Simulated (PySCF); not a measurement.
# C₃H₇NSi: core binding energies at several levels of theory, part 2 of 4

PySCF 2.14.0. Atoms count from 0.

## Step 5: Core-electron binding energies: PBE0, X2C

The job: settings as JSON, then the geometry in Å.

```
{"job": {"kind": "xps", "xc": "PBE0"}, "charge": 0, "multiplicity": 1}
Si     1.412109    -0.189565     0.230731
C     -0.016589    -0.171321    -1.011225
C     -1.387030     0.108231    -0.443366
C     -1.801225    -0.275951     0.891032
N     -1.524112     0.944296     0.820720
H      2.662453    -0.559836    -0.500599
H      1.605681     1.138359     0.882424
H      1.165439    -1.213378     1.294395
H     -0.019874    -1.150567    -1.523120
H      0.222373     0.572347    -1.791604
H     -2.167904     0.291545    -1.195339
H     -2.129666    -1.001594     1.640108
```

Level: delta-SCF UKS PBE0, pcX-2 on the ionised atom, pcseg-1 elsewhere, spin-free X2C.

Standard output:

```text
ground state, core basis on atom 0 (Si), 151 functions
  cycle   1  E = -462.99188562  |g| = 3.01e-01
  cycle   2  E = -462.96429931  |g| = 4.71e-01
  cycle   3  E = -463.01509928  |g| = 8.94e-02
  cycle   4  E = -463.01645912  |g| = 4.11e-02
  cycle   5  E = -463.01685375  |g| = 7.06e-03
  cycle   6  E = -463.01686393  |g| = 2.75e-03
  cycle   7  E = -463.01686551  |g| = 3.57e-04
  E(ground) = -463.01686963 Eh
hole in Si 1s of atom 0
  cycle   1  E = -394.16786933  |g| = 4.38e+00
  cycle   2  E = -394.68018094  |g| = 1.83e+00
  cycle   3  E = -395.14954984  |g| = 4.34e-01
  cycle   4  E = -395.23083417  |g| = 1.46e-01
  cycle   5  E = -395.24183160  |g| = 4.98e-02
  cycle   6  E = -395.24306764  |g| = 9.37e-03
  cycle   7  E = -395.24308726  |g| = 6.68e-03
  cycle   8  E = -395.24310677  |g| = 1.05e-03
  cycle   9  E = -395.24310699  |g| = 2.28e-04
  E(ion) = -395.24311105 Eh   <S^2> = 0.7519   hole on atom = 1.000   binding energy = 1844.218 eV
hole in Si 2p of atom 0
  cycle   1  E = -458.77808575  |g| = 1.22e+00
  cycle   2  E = -458.86908878  |g| = 8.66e-01
  cycle   3  E = -459.09550790  |g| = 1.09e-01
  cycle   4  E = -459.10157514  |g| = 4.95e-02
  cycle   5  E = -459.10266556  |g| = 2.19e-02
  cycle   6  E = -459.10291268  |g| = 2.51e-03
  cycle   7  E = -459.10291431  |g| = 1.79e-03
  cycle   8  E = -459.10291618  |g| = 7.20e-04
  cycle   9  E = -459.10291640  |g| = 1.92e-04
  E(ion) = -459.10291128 Eh   <S^2> = 0.7529   hole on atom = 1.002   binding energy = 106.504 eV
  2p3/2 = 106.307 eV   2p1/2 = 106.923 eV
ground state, core basis on atom 1 (C), 140 functions
  cycle   1  E = -462.95155480  |g| = 5.85e-02
  cycle   2  E = -462.95154494  |g| = 1.68e-02
  cycle   3  E = -462.95153049  |g| = 1.89e-02
  cycle   4  E = -462.95161740  |g| = 3.49e-03
  cycle   5  E = -462.95162044  |g| = 7.74e-04
  cycle   6  E = -462.95161954  |g| = 1.04e-04
  E(ground) = -462.95173749 Eh
hole in C 1s of atom 1
  cycle   1  E = -451.72860065  |g| = 1.52e+00
  cycle   2  E = -451.22632711  |g| = 1.70e+00
  cycle   3  E = -452.25231810  |g| = 3.10e-01
  cycle   4  E = -452.27538619  |g| = 2.09e-01
  cycle   5  E = -452.29409979  |g| = 5.06e-02
  cycle   6  E = -452.29509933  |g| = 1.79e-02
  cycle   7  E = -452.29525232  |g| = 3.12e-03
  cycle   8  E = -452.29525985  |g| = 1.38e-03
  cycle   9  E = -452.29526245  |g| = 4.85e-04
  E(ion) = -452.29530448 Eh   <S^2> = 0.7632   hole on atom = 1.000   binding energy = 289.976 eV
ground state, core basis on atom 2 (C), 140 functions
  cycle   1  E = -462.95457626  |g| = 6.07e-02
  cycle   2  E = -462.95455495  |g| = 2.32e-02
  cycle   3  E = -462.95458880  |g| = 1.97e-02
  cycle   4  E = -462.95467274  |g| = 4.58e-03
  cycle   5  E = -462.95467582  |g| = 5.45e-04
  cycle   6  E = -462.95467738  |g| = 1.49e-04
  E(ground) = -462.95476670 Eh
hole in C 1s of atom 2
  cycle   1  E = -451.68238639  |g| = 1.52e+00
  cycle   2  E = -450.95706895  |g| = 1.90e+00
  cycle   3  E = -452.17843222  |g| = 3.95e-01
  cycle   4  E = -452.21220130  |g| = 2.68e-01
  cycle   5  E = -452.24215406  |g| = 7.72e-02
  cycle   6  E = -452.24477764  |g| = 1.58e-02
  cycle   7  E = -452.24491317  |g| = 3.62e-03
  cycle   8  E = -452.24492638  |g| = 2.00e-03
  cycle   9  E = -452.24493217  |g| = 9.26e-04
  cycle  10  E = -452.24493330  |g| = 2.31e-04
  E(ion) = -452.24497620 Eh   <S^2> = 0.7685   hole on atom = 1.000   binding energy = 291.428 eV
ground state, core basis on atom 3 (C), 140 functions
  cycle   1  E = -462.95485730  |g| = 6.14e-02
  cycle   2  E = -462.95470668  |g| = 3.39e-02
  cycle   3  E = -462.95473000  |g| = 3.28e-02
  cycle   4  E = -462.95495967  |g| = 7.43e-03
  cycle   5  E = -462.95497259  |g| = 4.19e-04
  E(ground) = -462.95509335 Eh
hole in C 1s of atom 3
  cycle   1  E = -451.67430190  |g| = 1.51e+00
  cycle   2  E = -449.60982057  |g| = 2.12e+00
  cycle   3  E = -451.98595704  |g| = 6.22e-01
  cycle   4  E = -452.13502250  |g| = 4.63e-01
  cycle   5  E = -452.21825524  |g| = 1.47e-01
  cycle   6  E = -452.22773042  |g| = 2.20e-02
  cycle   7  E = -452.22806164  |g| = 1.04e-02
  cycle   8  E = -452.22819993  |g| = 5.66e-03
  cycle   9  E = -452.22830610  |g| = 3.73e-03
  cycle  10  E = -452.22838775  |g| = 1.97e-03
  cycle  11  E = -452.22840000  |g| = 9.00e-04
  cycle  12  E = -452.22840077  |g| = 3.10e-04
  E(ion) = -452.22849940 Eh   <S^2> = 0.8143   hole on atom = 1.000   binding energy = 291.885 eV
ground state, core basis on atom 4 (N), 140 functions
  cycle   1  E = -462.96405745  |g| = 7.52e-02
  cycle   2  E = -462.96365492  |g| = 5.07e-02
  cycle   3  E = -462.96361464  |g| = 5.25e-02
  cycle   4  E = -462.96419706  |g| = 1.86e-03
  cycle   5  E = -462.96419706  |g| = 6.08e-04
  cycle   6  E = -462.96419653  |g| = 4.73e-05
  E(ground) = -462.96429534 Eh
hole in N 1s of atom 4
  cycle   1  E = -447.37772125  |g| = 1.86e+00
  cycle   2  E = -445.94738905  |g| = 2.36e+00
  cycle   3  E = -447.97276831  |g| = 4.57e-01
  cycle   4  E = -448.07427469  |g| = 1.55e-01
  cycle   5  E = -448.08479961  |g| = 8.32e-02
  cycle   6  E = -448.08802073  |g| = 9.81e-03
  cycle   7  E = -448.08815316  |g| = 5.23e-03
  cycle   8  E = -448.08820928  |g| = 3.53e-03
  cycle   9  E = -448.08823713  |g| = 1.92e-03
  cycle  10  E = -448.08824249  |g| = 3.69e-04
  E(ion) = -448.08836502 Eh   <S^2> = 0.7837   hole on atom = 1.000   binding energy = 404.795 eV
```

Wall time 34 s (1 thread of Arm Neoverse V1, shared host); peak memory 0.56 GiB.

The holes in one table. −ε is the ground-state orbital energy:

| hole | stands for | environment | ΔSCF (eV; 2p as the shell's mean) | −ε (eV) | ⟨S²⟩ |
| --- | --- | --- | --- | --- | --- |
| Si1s on Si0 | Si0 | silicon bonded to C, 3 H | 1844.22 | 1806.4 | 0.752 |
| Si2p on Si0 | Si0 | silicon bonded to C, 3 H | 106.51 | 99.4 | 0.753 |
| C1s on C1 | C1 | sp3 CH2 bonded to Si | 289.98 | 278.4 | 0.763 |
| C1s on C2 | C2 | three-membered-ring carbon | 291.43 | 279.8 | 0.769 |
| C1s on C3 | C3 | C=N carbon | 291.89 | 280.0 | 0.814 |
| N1s on N4 | N4 | imine nitrogen | 404.79 | 392.2 | 0.784 |

With the spin-orbit splitting: Si0 2p3/2 106.31, 2p1/2 106.92 eV. The table gives each 2p level as the mean over the whole 2p shell (two parts 2p3/2, one part 2p1/2), which differs a little from the single hole in the log.

## Step 6: X-ray photoelectron lines: PBE, X2C

Same as in step 5 but for these lines:

```diff
@@ -1,2 +1,2 @@
-{"job": {"kind": "xps", "xc": "PBE0"}, "charge": 0, "multiplicity": 1}
+{"job": {"kind": "xps", "xc": "PBE"}, "charge": 0, "multiplicity": 1}
 Si     1.412109    -0.189565     0.230731
```

Level: delta-SCF UKS PBE, pcX-2 on the ionised atom, pcseg-1 elsewhere, spin-free X2C.

Standard output:

```text
ground state, core basis on atom 0 (Si), 151 functions
  cycle   1  E = -462.93606962  |g| = 3.88e-01
  cycle   2  E = -462.84609101  |g| = 7.05e-01
  cycle   3  E = -462.96950286  |g| = 2.01e-01
  cycle   4  E = -462.97733059  |g| = 7.84e-02
  cycle   5  E = -462.97872934  |g| = 1.99e-02
  cycle   6  E = -462.97881768  |g| = 6.03e-03
  cycle   7  E = -462.97882873  |g| = 1.23e-03
  cycle   8  E = -462.97882883  |g| = 3.17e-04
  E(ground) = -462.97882869 Eh
hole in Si 1s of atom 0
  cycle   1  E = -394.16212045  |g| = 4.42e+00
  cycle   2  E = -393.81688075  |g| = 2.43e+00
  cycle   3  E = -394.65906756  |g| = 9.60e-01
  cycle   4  E = -395.12450399  |g| = 4.88e-01
  cycle   5  E = -395.15335232  |g| = 4.43e-01
  cycle   6  E = -395.24414047  |g| = 6.77e-02
  cycle   7  E = -395.24553977  |g| = 4.09e-02
  cycle   8  E = -395.24637596  |g| = 6.59e-03
  cycle   9  E = -395.24639774  |g| = 2.06e-03
  cycle  10  E = -395.24639932  |g| = 4.68e-04
  E(ion) = -395.24640241 Eh   <S^2> = 0.7515   hole on atom = 1.000   binding energy = 1843.093 eV
hole in Si 2p of atom 0
  cycle   1  E = -458.74840119  |g| = 1.23e+00
  cycle   2  E = -458.51259267  |g| = 1.22e+00
  cycle   3  E = -459.03342978  |g| = 2.54e-01
  cycle   4  E = -459.06502612  |g| = 1.50e-01
  cycle   5  E = -459.06992375  |g| = 1.14e-01
  cycle   6  E = -459.07568762  |g| = 3.14e-02
  cycle   7  E = -459.07615067  |g| = 6.35e-03
  cycle   8  E = -459.07616934  |g| = 1.41e-03
  cycle   9  E = -459.07616982  |g| = 4.59e-04
  E(ion) = -459.07616074 Eh   <S^2> = 0.7518   hole on atom = 1.002   binding energy = 106.197 eV
  2p3/2 = 105.998 eV   2p1/2 = 106.621 eV
ground state, core basis on atom 1 (C), 140 functions
  cycle   1  E = -462.91220134  |g| = 7.37e-02
  cycle   2  E = -462.91207083  |g| = 3.04e-02
  cycle   3  E = -462.91191485  |g| = 4.03e-02
  cycle   4  E = -462.91229123  |g| = 1.33e-02
  cycle   5  E = -462.91233081  |g| = 3.23e-03
  cycle   6  E = -462.91233309  |g| = 4.23e-04
  E(ground) = -462.91248094 Eh
hole in C 1s of atom 1
  cycle   1  E = -451.70107637  |g| = 1.53e+00
  cycle   2  E = -450.47057007  |g| = 2.18e+00
  cycle   3  E = -452.16563102  |g| = 4.69e-01
  cycle   4  E = -452.15688503  |g| = 4.87e-01
  cycle   5  E = -452.26093400  |g| = 1.32e-01
  cycle   6  E = -452.26774880  |g| = 5.56e-02
  cycle   7  E = -452.26921624  |g| = 8.53e-03
  cycle   8  E = -452.26924974  |g| = 2.60e-03
  cycle   9  E = -452.26925469  |g| = 4.58e-04
  E(ion) = -452.26931259 Eh   <S^2> = 0.7608   hole on atom = 1.000   binding energy = 289.615 eV
ground state, core basis on atom 2 (C), 140 functions
  cycle   1  E = -462.91473177  |g| = 7.46e-02
  cycle   2  E = -462.91456032  |g| = 3.53e-02
  cycle   3  E = -462.91442721  |g| = 4.29e-02
  cycle   4  E = -462.91479053  |g| = 1.53e-02
  cycle   5  E = -462.91484245  |g| = 1.96e-03
  cycle   6  E = -462.91484319  |g| = 4.94e-04
  E(ground) = -462.91495631 Eh
hole in C 1s of atom 2
  cycle   1  E = -451.65789687  |g| = 1.53e+00
  cycle   2  E = -450.09404136  |g| = 2.39e+00
  cycle   3  E = -452.09333191  |g| = 5.38e-01
  cycle   4  E = -452.08733625  |g| = 5.23e-01
  cycle   5  E = -452.20285547  |g| = 1.94e-01
  cycle   6  E = -452.21991819  |g| = 4.42e-02
  cycle   7  E = -452.22092775  |g| = 9.17e-03
  cycle   8  E = -452.22096259  |g| = 3.94e-03
  cycle   9  E = -452.22097162  |g| = 7.30e-04
  cycle  10  E = -452.22097141  |g| = 2.30e-04
  E(ion) = -452.22103132 Eh   <S^2> = 0.7638   hole on atom = 1.000   binding energy = 290.997 eV
ground state, core basis on atom 3 (C), 140 functions
  cycle   1  E = -462.91525069  |g| = 7.63e-02
  cycle   2  E = -462.91451620  |g| = 6.18e-02
  cycle   3  E = -462.91410833  |g| = 7.51e-02
  cycle   4  E = -462.91531044  |g| = 2.02e-02
  cycle   5  E = -462.91540658  |g| = 1.53e-03
  cycle   6  E = -462.91540823  |g| = 3.81e-04
  E(ground) = -462.91554590 Eh
hole in C 1s of atom 3
  cycle   1  E = -451.65059522  |g| = 1.52e+00
  cycle   2  E = -448.82356447  |g| = 2.51e+00
  cycle   3  E = -451.88850693  |g| = 7.07e-01
  cycle   4  E = -451.91036961  |g| = 8.30e-01
  cycle   5  E = -452.18802488  |g| = 1.91e-01
  cycle   6  E = -452.20388146  |g| = 4.61e-02
  cycle   7  E = -452.20508379  |g| = 1.75e-02
  cycle   8  E = -452.20524653  |g| = 5.34e-03
  cycle   9  E = -452.20526900  |g| = 1.67e-03
  cycle  10  E = -452.20527337  |g| = 1.45e-03
  cycle  11  E = -452.20527756  |g| = 6.62e-04
  cycle  12  E = -452.20527741  |g| = 1.98e-04
  E(ion) = -452.20538756 Eh   <S^2> = 0.7846   hole on atom = 1.000   binding energy = 291.438 eV
ground state, core basis on atom 4 (N), 140 functions
  cycle   1  E = -462.92451607  |g| = 9.34e-02
  cycle   2  E = -462.92292807  |g| = 9.02e-02
  cycle   3  E = -462.92232270  |g| = 1.04e-01
  cycle   4  E = -462.92470334  |g| = 3.55e-03
  cycle   5  E = -462.92470710  |g| = 1.73e-03
  cycle   6  E = -462.92470501  |g| = 2.18e-04
  E(ground) = -462.92481937 Eh
hole in N 1s of atom 4
  cycle   1  E = -447.35316067  |g| = 1.87e+00
  cycle   2  E = -444.21588336  |g| = 2.83e+00
  cycle   3  E = -447.72983047  |g| = 7.06e-01
  cycle   4  E = -447.95663223  |g| = 4.85e-01
  cycle   5  E = -448.03470993  |g| = 2.54e-01
  cycle   6  E = -448.06125576  |g| = 3.18e-02
  cycle   7  E = -448.06174149  |g| = 1.51e-02
  cycle   8  E = -448.06185332  |g| = 3.43e-03
  cycle   9  E = -448.06186206  |g| = 7.79e-04
  cycle  10  E = -448.06186207  |g| = 6.74e-04
  cycle  11  E = -448.06186223  |g| = 3.10e-04
  E(ion) = -448.06200641 Eh   <S^2> = 0.7737   hole on atom = 1.000   binding energy = 404.438 eV
```

It took 19 s on 1 thread of Arm Neoverse V1, shared host; peak memory 0.56 GiB.

Binding energies by hole, beside the orbital energy of the ground state; the difference holds orbital relaxation and, for a density functional, its self-interaction error:

| hole | stands for | environment | ΔSCF (eV; 2p as the shell's mean) | −ε (eV) | ⟨S²⟩ |
| --- | --- | --- | --- | --- | --- |
| Si1s on Si0 | Si0 | silicon bonded to C, 3 H | 1843.09 | 1783.3 | 0.751 |
| Si2p on Si0 | Si0 | silicon bonded to C, 3 H | 106.21 | 93.9 | 0.752 |
| C1s on C1 | C1 | sp3 CH2 bonded to Si | 289.62 | 269.2 | 0.761 |
| C1s on C2 | C2 | three-membered-ring carbon | 291.00 | 270.4 | 0.764 |
| C1s on C3 | C3 | C=N carbon | 291.44 | 270.6 | 0.785 |
| N1s on N4 | N4 | imine nitrogen | 404.44 | 381.3 | 0.774 |

With the spin-orbit splitting: Si0 2p3/2 106.00, 2p1/2 106.62 eV. The table gives each 2p level as the mean over the whole 2p shell (two parts 2p3/2, one part 2p1/2), which differs a little from the single hole in the log.

[end of part 2 of 4]
